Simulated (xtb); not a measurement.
# A workflow on [GaCl2F2]− (SMILES [F][Ga-]([F])([Cl])[Cl])

Aim: a geometry optimisation (GFN2-xTB), then the harmonic vibrations, then the harmonic vibrations of [GaCl2F2]−. 

Program for the calculation: xtb 6.7.1.

**1. The molecule**

[GaCl2F2]− has 5 atoms, charge -1, and is taken as a singlet. As SMILES, `[F][Ga-]([F])([Cl])[Cl]`. The shape comes from GFN2-xTB, which is rough for such elements, and wasn't checked as a minimum. The run starts from this shape.

Bond lengths: F1–Ga2 1.810 Å, Ga2–F3 1.811 Å, Ga2–Cl4 2.140 Å, Ga2–Cl5 2.140 Å. Angles: F1–Ga2–F3 103.0°, F1–Ga2–Cl4 109.7°, F1–Ga2–Cl5 109.7°, F3–Ga2–Cl4 109.7°, F3–Ga2–Cl5 109.7°, Cl4–Ga2–Cl5 114.4°.

**2. A geometry optimisation at GFN2-xTB (ALPB dmf) (run 1)**

.CHRG

```
-1
```

.UHF

```
0
```

start.xyz

```xyz
5

F      1.04888000    -1.26044000     0.78568000
Ga     0.00045000    -0.00389000     0.01234000
F     -0.96712000     0.63322000     1.40386000
Cl    -1.30331000    -0.92779000    -1.41070000
Cl     1.22110000     1.55890000    -0.79118000
```

Command:

```console
$ xtb start.xyz --alpb dmf -o vtight > xtb.out 2> xtb.err
```

Standard output:

```text
* xtb version 6.7.1
[...]
      * Solvation model:               ALPB
        Solvent                        dmf
[...]
        Solvent mass                       7.3100E+01 g/mol
[...]
          :  # basis functions                  38          :
[...]
          :  # electrons                        32          :
[...]
          :  Hamiltonian                  GFN2-xTB          :
[...]
          :  net charge                         -1          :
          :  unpaired electrons                  0          :
[...]
         ::                     SUMMARY                     ::
         :::::::::::::::::::::::::::::::::::::::::::::::::::::
         :: total energy             -20.370819924968 Eh    ::
         :: total w/o Gsasa/hb       -20.365535164215 Eh    ::
         :: gradient norm              0.000070789522 Eh/a0 ::
         :: HOMO-LUMO gap              6.330701412672 eV    ::
         ::.................................................::
         :: SCC energy               -20.379926546129 Eh    ::
         :: -> isotropic ES            0.153721980446 Eh    ::
         :: -> anisotropic ES         -0.011069031139 Eh    ::
         :: -> anisotropic XC         -0.007344677644 Eh    ::
         :: -> dispersion             -0.004090384270 Eh    ::
         :: -> Gsolv                  -0.073149728829 Eh    ::
         ::    -> Gelec               -0.067864968076 Eh    ::
         ::    -> Gsasa               -0.011293357204 Eh    ::
         ::    -> Ghb                  0.000000000000 Eh    ::
         ::    -> Gshift               0.006008596451 Eh    ::
[...]
          | TOTAL ENERGY              -20.370819924968 Eh   |
          | GRADIENT NORM               0.000070789522 Eh/α |
          | HOMO-LUMO GAP               6.330701412672 eV   |
           -------------------------------------------------
[...]
```

Standard error:

```text
normal termination of xtb
```

It also wrote xtbopt.xyz:

```text
5
 energy: -20.370819924968 gnorm: 0.000070789522 xtb: 6.7.1
F            1.04722567140661       -1.25907684022521        0.78861073633684
Ga          -0.00186105861176        0.00609527103229       -0.01736245528386
F           -0.96576467064995        0.62998667172128        1.40760534986056
Cl          -1.31003087250855       -0.93930721267678       -1.40084757409540
Cl           1.23043093036364        1.56230211014842       -0.77800605681815
```

Run time: 0.054 s. Hardware: 1 thread of Intel Xeon 6975P-C (Granite Rapids), shared host.

The path in brief:

```
step  energy from the first frame kept (eV)
   0                                 0.0000
   1                                -0.0033
   2                                -0.0047
   3                                -0.0053
   4                                -0.0055
   5                                -0.0055
   6                                -0.0055
   7                                -0.0055
```

After the run. Bond lengths: F1–Ga2 1.831 Å, Ga2–F3 1.830 Å, Ga2–Cl4 2.126 Å, Ga2–Cl5 2.126 Å. Angles: F1–Ga2–F3 101.2°, F1–Ga2–Cl4 109.4°, F1–Ga2–Cl5 109.3°, F3–Ga2–Cl4 109.5°, F3–Ga2–Cl5 109.5°, Cl4–Ga2–Cl5 116.7°.

**3. Vibrational wavenumbers at GFN2-xTB (ALPB dmf) (run 2)**

start.xyz

```xyz
5

F      1.047226    -1.259077     0.788611
Ga    -0.001861     0.006095    -0.017362
F     -0.965765     0.629987     1.407605
Cl    -1.310031    -0.939307    -1.400848
Cl     1.230431     1.562302    -0.778006
```

Command:

```console
$ xtb start.xyz -c -1 --alpb dmf --gfn 2 --hess | tee xtb.out
```

Standard output:

```text
* xtb version 6.7.1
[...]
      * Solvation model:               ALPB
        Solvent                        dmf
[...]
        Solvent mass                       7.3100E+01 g/mol
[...]
          :  # basis functions                  38          :
[...]
          :  # electrons                        32          :
[...]
          :  Hamiltonian                  GFN2-xTB          :
[...]
          :  net charge                         -1          :
          :  unpaired electrons                  0          :
[...]
         ::                     SUMMARY                     ::
         :::::::::::::::::::::::::::::::::::::::::::::::::::::
         :: total energy             -20.370819924960 Eh    ::
         :: total w/o Gsasa/hb       -20.365535163318 Eh    ::
         :: gradient norm              0.000070876317 Eh/a0 ::
         :: HOMO-LUMO gap              6.330732115872 eV    ::
         ::.................................................::
         :: SCC energy               -20.379926531630 Eh    ::
         :: -> isotropic ES            0.153724072886 Eh    ::
         :: -> anisotropic ES         -0.011069010682 Eh    ::
         :: -> anisotropic XC         -0.007344717672 Eh    ::
         :: -> dispersion             -0.004090387377 Eh    ::
         :: -> Gsolv                  -0.073149727824 Eh    ::
         ::    -> Gelec               -0.067864966182 Eh    ::
         ::    -> Gsasa               -0.011293358093 Eh    ::
         ::    -> Ghb                  0.000000000000 Eh    ::
         ::    -> Gshift               0.006008596451 Eh    ::
[...]
          | TOTAL ENERGY              -20.370819925488 Eh   |
          | TOTAL ENTHALPY            -20.357599002983 Eh   |
          | TOTAL FREE ENERGY         -20.400221770726 Eh   |
          | GRADIENT NORM               0.000070824115 Eh/α |
[...]
```

Standard error:

```text
normal termination of xtb
```

Wall time 0.12 s (1 thread of Intel Xeon 6975P-C (Granite Rapids), shared host).

**4. The harmonic vibrations at GFN2-xTB (ALPB dmf) (run 3)**

detailed.inp

```
$thermo
   temp=273.15,323.15,373.15,423.15
$end
```

input.xyz

```xyz
5

F      1.04723    -1.25908     0.78861
Ga    -0.00186     0.00610    -0.01736
F     -0.96576     0.62999     1.40760
Cl    -1.31003    -0.93931    -1.40085
Cl     1.23043     1.56230    -0.77801
```

Command:

```console
$ xtb input.xyz -c -1 -I detailed.inp --gfn 2 --alpb dmf --hess > input.out
```

Standard output:

```text
* xtb version 6.7.1
[...]
      * Solvation model:               ALPB
        Solvent                        dmf
[...]
        Solvent mass                       7.3100E+01 g/mol
[...]
          :  # basis functions                  38          :
[...]
          :  # electrons                        32          :
[...]
          :  Hamiltonian                  GFN2-xTB          :
[...]
          :  net charge                         -1          :
          :  unpaired electrons                  0          :
[...]
         ::                     SUMMARY                     ::
         :::::::::::::::::::::::::::::::::::::::::::::::::::::
         :: total energy             -20.370819925014 Eh    ::
         :: total w/o Gsasa/hb       -20.365535159876 Eh    ::
         :: gradient norm              0.000070970408 Eh/a0 ::
         :: HOMO-LUMO gap              6.330732494141 eV    ::
         ::.................................................::
         :: SCC energy               -20.379926517094 Eh    ::
         :: -> isotropic ES            0.153723970658 Eh    ::
         :: -> anisotropic ES         -0.011069011781 Eh    ::
         :: -> anisotropic XC         -0.007344716633 Eh    ::
         :: -> dispersion             -0.004090387421 Eh    ::
         :: -> Gsolv                  -0.073149694617 Eh    ::
         ::    -> Gelec               -0.067864929479 Eh    ::
         ::    -> Gsasa               -0.011293361588 Eh    ::
         ::    -> Ghb                  0.000000000000 Eh    ::
         ::    -> Gshift               0.006008596451 Eh    ::
[...]
          | TOTAL ENERGY              -20.370819925542 Eh   |
          | TOTAL ENTHALPY            -20.352719046257 Eh   |
          | TOTAL FREE ENERGY         -20.418908603055 Eh   |
          | GRADIENT NORM               0.000070919075 Eh/α |
[...]
```

Standard error:

```text
normal termination of xtb
```

Run time: 0.12 s. Hardware: 1 thread of Intel Xeon 6975P-C (Granite Rapids), shared host.

**5. Outcome**

```
                                       quantity          value
       run 1, GFN2-xTB: total energy at the end   -20.37082 Eh
                   run 1, GFN2-xTB: HOMO energy      -11.25 eV
                   run 1, GFN2-xTB: LUMO energy       -4.91 eV
                 run 1, GFN2-xTB: HOMO–LUMO gap        6.33 eV
             run 1, GFN2-xTB: dispersion energy  -10.74 kJ/mol
    run 1, GFN2-xTB: solvent term in the energy  -192.1 kJ/mol
run 1, GFN2-xTB: mean polarisability (D4 model)     72.8 bohr³
    run 2, GFN2-xTB: lowest harmonic wavenumber        75 cm⁻¹
   run 2, GFN2-xTB: highest harmonic wavenumber       365 cm⁻¹
             run 2, GFN2-xTB: zero-point energy    11.5 kJ/mol
```

**Reading.** The optimisation (run 1, GFN2-xTB) took 8 steps and changed the energy by -0.006 eV. Mulliken charges (run 1, GFN2-xTB) run from -0.32 on F1 to -0.06 on Ga2. All 9 modes (run 2, GFN2-xTB) are real, so the shape is a minimum at this level. Mulliken charges (run 2, GFN2-xTB) run from -0.32 on F1 to -0.06 on Ga2. All 9 modes (run 3, GFN2-xTB) are real, so the shape is a minimum at this level.
